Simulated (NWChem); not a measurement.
System: mesitylene (C$_{9}$H$_{12}$); SMILES Cc1cc(C)cc(C)c1

Computed with NWChem. Pople sets run with spherical d functions. Coordinates come from a PBE0/def2-SVP optimisation. Not confirmed as a minimum by frequencies. Level: PBE/6-31G* with SMD (1 M gas to 1 M solution), gas-phase geometry.

```json
[
 {"solvent": "water", "dielectric constant": "78.4", "solvation free energy (kcal/mol)": "0.2", "cavity-dispersion-structure term (kcal/mol)": "4.2", "dipole in solution (D)": "0.06"},
 {"solvent": "methanol", "dielectric constant": "32.6", "solvation free energy (kcal/mol)": "-5.1", "cavity-dispersion-structure term (kcal/mol)": "-1.2", "dipole in solution (D)": "0.06"},
 {"solvent": "N,N-dimethylformamide", "dielectric constant": "37.2", "solvation free energy (kcal/mol)": "-5.1", "cavity-dispersion-structure term (kcal/mol)": "-1.2", "dipole in solution (D)": "0.06"},
 {"solvent": "diethyl ether", "dielectric constant": "4.24", "solvation free energy (kcal/mol)": "-6.5", "cavity-dispersion-structure term (kcal/mol)": "-3.6", "dipole in solution (D)": "0.06"},
 {"solvent": "1,4-dioxane", "dielectric constant": "2.21", "solvation free energy (kcal/mol)": "-3.6", "cavity-dispersion-structure term (kcal/mol)": "-1.6", "dipole in solution (D)": "0.06"}
]
```
